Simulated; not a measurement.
# EuAl2Ga2: the cost of one run

Method: DFT PBE+U (U_eff = 6 eV on Eu 4f), scalar-relativistic, plane waves, PAW.

## (1) Starting point

Symmetry: I4/mmm, No. 139, tetragonal system. The conventional cell has a = 4.272 Å, b = 4.272 Å, c = 10.961 Å, α = 90.00°, β = 90.00°, γ = 90.00°. Eu (site symmetry 4/mmm) has 8 Ga at 3.27 Å and 8 Al at 3.47 Å as nearest neighbours. Al (site symmetry -4m2) has 4 Ga at 2.60 Å as nearest neighbours. Ga (site symmetry 4mm) is surrounded by 1 Ga at 2.50 Å and 4 Al at 2.60 Å.

Coordinates:

```xyz
5
Lattice="-2.1362 2.1362 5.4806 2.1362 -2.1362 5.4806 2.1362 2.1362 -5.4806" Properties=species:S:1:pos:R:3 pbc="T T T"
Eu    0.0000    0.0000    0.0000
Al    0.0000    2.1362    2.7403
Al    2.1362    0.0000    2.7403
Ga    0.0000    0.0000    6.7315
Ga    0.0000    0.0000    4.2297
```

The moments start at Eu 7.00 μB.

## (2) First run, at the start cell

Input file input.yaml:

```yaml
crystal:
  lattice:
    - [-2.1361520742, 2.1361520742, 5.4806055178]
    - [2.1361520742, -2.1361520742, 5.4806055178]
    - [2.1361520742, 2.1361520742, -5.4806055178]
  atoms:
    - { symbol: Eu, position: [0.0, 0.0, 0.0], spin: 7.0 }
    - { symbol: Al, position: [0.75, 0.25, 0.5] }
    - { symbol: Al, position: [0.25, 0.75, 0.5] }
    - { symbol: Ga, position: [0.61412168, 0.61412168, 0.0] }
    - { symbol: Ga, position: [0.38587832, 0.38587832, 0.0] }
basis:
  ecutwfc: 420
  ecutrho_ratio: 4
kpoints:
  mp_grid: { grid: [5, 5, 5] }
hamiltonian:
  xc: pbe
  hubbard: { sites: [{ species: Eu, l: f, u_eff: 6.0 }] }
scf:
  occupations: { method: gaussian, width: 0.05 }
output:
  forces: true
  stress: true
  eigenvalues: true
  populations: true
  hubbard: { sites: [{ species: Eu, l: f }] }
magnetization:
  spin_polarized: true
```

Run with:

```console
$ dft run input.yaml --threads 4 --pin off --max-ram 10240MiB --backend cpu --events-out ev --progress --plain --runs-dir out
```

**Question.** How long does this run take on 4 threads of AMD EPYC 9R45 (Zen 5), shared host, and how much memory does it need?

About 3.3 s, with a peak of 0.59 GiB.
